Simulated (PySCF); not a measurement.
**C7H8 (Quadricyclane): levels of theory compared**

Aim: a comparison of 6 runs (HF/STO-3G, HF/3-21G, B2PLYP/6-31G*, B3LYP/6-31G*, wB97M-V/6-31G*, SCS-MP2/6-31G*) of C7H8 (Quadricyclane). Input form: a Python script.

The calculation is run with PySCF 2.14.0.

1 further run of the same task is left out (set aside as unsound or not needed).

**1. The structure to begin with**

C7H8 has 15 atoms, charge 0, and is taken as a singlet. SMILES: `C1C2C3C2C2C1C32`. The C3–H11 distance was set to 2.364 Å, away from the relaxed value. At this shape a bond of the SMILES string is far longer than usual.

Some bond lengths: C1–C2 1.506 Å, C2–C3 1.505 Å, C2–C4 1.505 Å, C3–C4 1.503 Å, C4–C5 1.533 Å, C1–C6 1.506 Å, C5–C6 1.505 Å, C3–C7 1.533 Å, C5–C7 1.503 Å, C6–C7 1.505 Å, C1–H8 1.091 Å, C1–H9 1.091 Å, C2–H10 1.079 Å, C4–H12 1.075 Å, C5–H13 1.075 Å, C6–H14 1.079 Å. Some angles: C1–C2–C3 110.8°, C1–C2–C4 110.8°, C3–C2–C4 59.9°, C2–C1–C6 98.4°, C2–C3–C4 60.0°, C2–C3–C7 104.3°, C4–C3–C7 90.0°, C2–C4–C3 60.0°, C2–C4–C5 104.4°, C3–C4–C5 90.0°.

**2. The energy at HF/STO-3G (run 1)**

Input file calc.py:

```python
from pyscf import gto

system = gto.M(
    atom='''
C     -2.097382     0.936571     3.839708
C      0.378404     0.150766     2.676903
C      0.218760     0.196233    -0.162222
C      1.535011     2.301331     1.218450
C     -0.692107     4.065296     0.651419
C     -2.933586     2.775445     1.835124
C     -2.009416     1.960009    -0.727836
H     -3.403731    -0.646358     4.041947
H     -1.846937     1.841315     5.675615
H      1.578003    -1.210215     3.607820
H      1.833091    -2.952773    -2.890412
H      3.495848     2.828999     1.263803
H     -0.566591     6.048771     0.227326
H     -4.705375     3.769119     2.011001
H     -3.111731     1.982553    -2.435071
''',
    unit='bohr',
    spin=0,
    verbose=3,
    basis='sto-3g',
    max_memory=1860,
)

mf = system.RHF()
mf.conv_tol = 1e-10
mf.kernel()
if not mf.converged:
    mf = mf.newton().run(mf.mo_coeff, mf.mo_occ)

e_tot = mf.e_tot
print(f'total energy: {e_tot:.8f} hartree')
```

Run with:

```
$ OMP_NUM_THREADS=1 python calc.py
```

Standard output:

```text
converged SCF energy = -266.097184303577
total energy: -266.09718430 hartree
```

It took 2.8 s on 1 thread of Intel Xeon at 2.50GHz (Skylake/Cascade Lake), shared host; peak memory 0.12 GiB.

**3. A single-point energy at HF/3-21G (run 2)**

Input file input.py:

```python
from pyscf import gto, scf

mol = gto.Mole()
mol.atom = '''
C     -1.109887     0.495612     2.031886
C      0.200243     0.079782     1.416556
C      0.115763     0.103842    -0.085844
C      0.812293     1.217812     0.644776
C     -0.366247     2.151262     0.344716
C     -1.552387     1.468702     0.971106
C     -1.063337     1.037192    -0.385154
H     -1.801177    -0.342038     2.138906
H     -0.977357     0.974382     3.003406
H      0.835043    -0.640418     1.909176
H      0.970030    -1.562540    -1.529540
H      1.849923     1.497042     0.668776
H     -0.299827     3.200872     0.120296
H     -2.489977     1.994532     1.064176
H     -1.646657     1.049122    -1.288584
'''
mol.verbose = 3
mol.basis = '3-21g'
mol.spin = 0
mol.max_memory = 1860
mol.build()

mf = scf.RHF(mol)
mf.conv_tol = 1e-10
mf.kernel()
if not mf.converged:
    mf = mf.newton().run(mf.mo_coeff, mf.mo_occ)

e_tot = mf.e_tot
print('Final energy', e_tot)
```

Run with:

```
$ OMP_NUM_THREADS=1 python input.py
```

Standard output:

```text
converged SCF energy = -267.883239252633
Final energy -267.8832392526332
```

Run time: 3 s. Hardware: 1 thread of Intel Xeon at 2.50GHz (Skylake/Cascade Lake), shared host; peak memory 0.14 GiB.

Run 3 isn't shown in full; the table further down has it.

**4. A single-point energy at B3LYP/6-31G(d) (spherical functions) (run 4)**

Input file job.py:

```python
from pyscf import gto, dft

molecule = gto.Mole()
molecule.atom = '''
C       -1.109887       0.495612       2.031886
C        0.200243       0.079782       1.416556
C        0.115763       0.103842      -0.085844
C        0.812293       1.217812       0.644776
C       -0.366247       2.151262       0.344716
C       -1.552387       1.468702       0.971106
C       -1.063337       1.037192      -0.385154
H       -1.801177      -0.342038       2.138906
H       -0.977357       0.974382       3.003406
H        0.835043      -0.640418       1.909176
H        0.970030      -1.562540      -1.529540
H        1.849923       1.497042       0.668776
H       -0.299827       3.200872       0.120296
H       -2.489977       1.994532       1.064176
H       -1.646657       1.049122      -1.288584
'''
molecule.basis = '6-31g*'
molecule.verbose = 4
molecule.max_memory = 1860
molecule.build()

mf = dft.RKS(molecule)
mf.xc = 'b3lyp'
mf.grids.level = 5
mf.conv_tol = 1e-10
mf.kernel()
if not mf.converged:
    mf = mf.newton().run(mf.mo_coeff, mf.mo_occ)

energy = mf.e_tot
print('E = %.10f Eh' % energy)
```

Run with:

```
$ OMP_NUM_THREADS=1 python job.py
```

Standard output:

```text
PySCF version 2.14.0

[... 87 lines left out ...]
converged SCF energy = -271.265609573713
E = -271.2656095737 Eh
```

Wall time 89 s (1 thread of Intel Xeon at 2.50GHz (Skylake/Cascade Lake), shared host); peak memory 0.63 GiB.

Run 5 isn't shown in full; the table further down has it.

**5. A single-point energy at SCS-MP2/6-31G(d) (spherical functions) (run 6)**

Input file job.py:

```python
from pyscf import gto, mp

system = gto.Mole()
system.atom = '''
C     -1.109887     0.495612     2.031886
C      0.200243     0.079782     1.416556
C      0.115763     0.103842    -0.085844
C      0.812293     1.217812     0.644776
C     -0.366247     2.151262     0.344716
C     -1.552387     1.468702     0.971106
C     -1.063337     1.037192    -0.385154
H     -1.801177    -0.342038     2.138906
H     -0.977357     0.974382     3.003406
H      0.835043    -0.640418     1.909176
H      0.970030    -1.562540    -1.529540
H      1.849923     1.497042     0.668776
H     -0.299827     3.200872     0.120296
H     -2.489977     1.994532     1.064176
H     -1.646657     1.049122    -1.288584
'''
system.max_memory = 1860
system.verbose = 3
system.basis = '6-31g*'
system.build()

mf = system.RHF()
mf.conv_tol = 1e-10
mf.kernel()
if not mf.converged:
    mf = mf.newton().run(mf.mo_coeff, mf.mo_occ)

pt = mp.MP2(mf, frozen=7).run()
e_tot = mf.e_tot + 1.2 * pt.e_corr_os + pt.e_corr_ss / 3
print('E(%s) = %.9f' % ('SCS-MP2', e_tot))
```

Run with:

```
$ OMP_NUM_THREADS=1 python job.py
```

Standard output:

```text
converged SCF energy = -269.404700282976
E(RMP2) = -270.33091204438  E_corr = -0.926211761404185
E(SCS-RMP2) = -270.310713413217  E_corr = -0.906013130240977
E(SCS-MP2) = -270.310713413
```

Run time: 12 s. Hardware: 1 thread of Intel Xeon at 2.50GHz (Skylake/Cascade Lake), shared host; peak memory 0.38 GiB.

**6. The series**

| run | level | frozen core orbitals | integration grid | energy (Eh) | dipole moment (D) of the reference | HOMO energy (eV) | LUMO energy (eV) | wall time |
| --- | --- | --- | --- | --- | --- | --- | --- | --- |
| 1 | HF/STO-3G | – | – | -266.097184 | 1.08 | -6.02 | 3.26 | 2.8 s |
| 2 | HF/3-21G | – | – | -267.883239 | 2.56 | -8.23 | 1.10 | 3 s |
| 3 | B2PLYP/6-31G* (spherical functions) | 7 | 5 | -270.941875 | 2.70 | -6.95 | -1.23 | 89 s |
| 4 | B3LYP/6-31G* (spherical functions) | – | 5 | -271.265610 | 2.66 | -6.02 | -2.64 | 89 s |
| 5 | wB97M-V/6-31G* (spherical functions) | – | 5 | -271.142777 | 2.33 | -8.14 | -0.51 | 11 min |
| 6 | SCS-MP2/6-31G* (spherical functions) | 7 | – | -270.310713 | 3.02 | -8.21 | 0.96 | 12 s |

**7. Summary of results**

```
                                          quantity          value
                               run 6: total energy  -270.31071 Eh
       run 6: dipole moment (Hartree–Fock density)         3.02 D
        run 6: HOMO energy (Hartree–Fock orbitals)       -8.21 eV
        run 6: LUMO energy (Hartree–Fock orbitals)        0.96 eV
      run 6: HOMO–LUMO gap (Hartree–Fock orbitals)        9.17 eV
run 6: correlation energy (7 core orbitals frozen)     -906.0 mEh
```

**Reading.** Over runs 1, 2, 3, 4, 5 the dipole moment (its size) runs from 1.08 D (HF/STO-3G) to 2.70 D (B2PLYP/6-31G*). The two ends differ in method and basis. A double hybrid's value is that of its SCF part. Over runs 1, 2, 3, 4, 5 the HOMO–LUMO gap runs from 3.38 eV (B3LYP/6-31G*) to 9.33 eV (HF/3-21G). Totals of different functionals can't be ranked against each other. In run 1 the basis is minimal, so the values are rough. In runs 1, 2, 3, 4, 5, 6 a closed-shell determinant meets a far-stretched bond, which it describes badly. All runs together took 14 min, the longest 11 min.
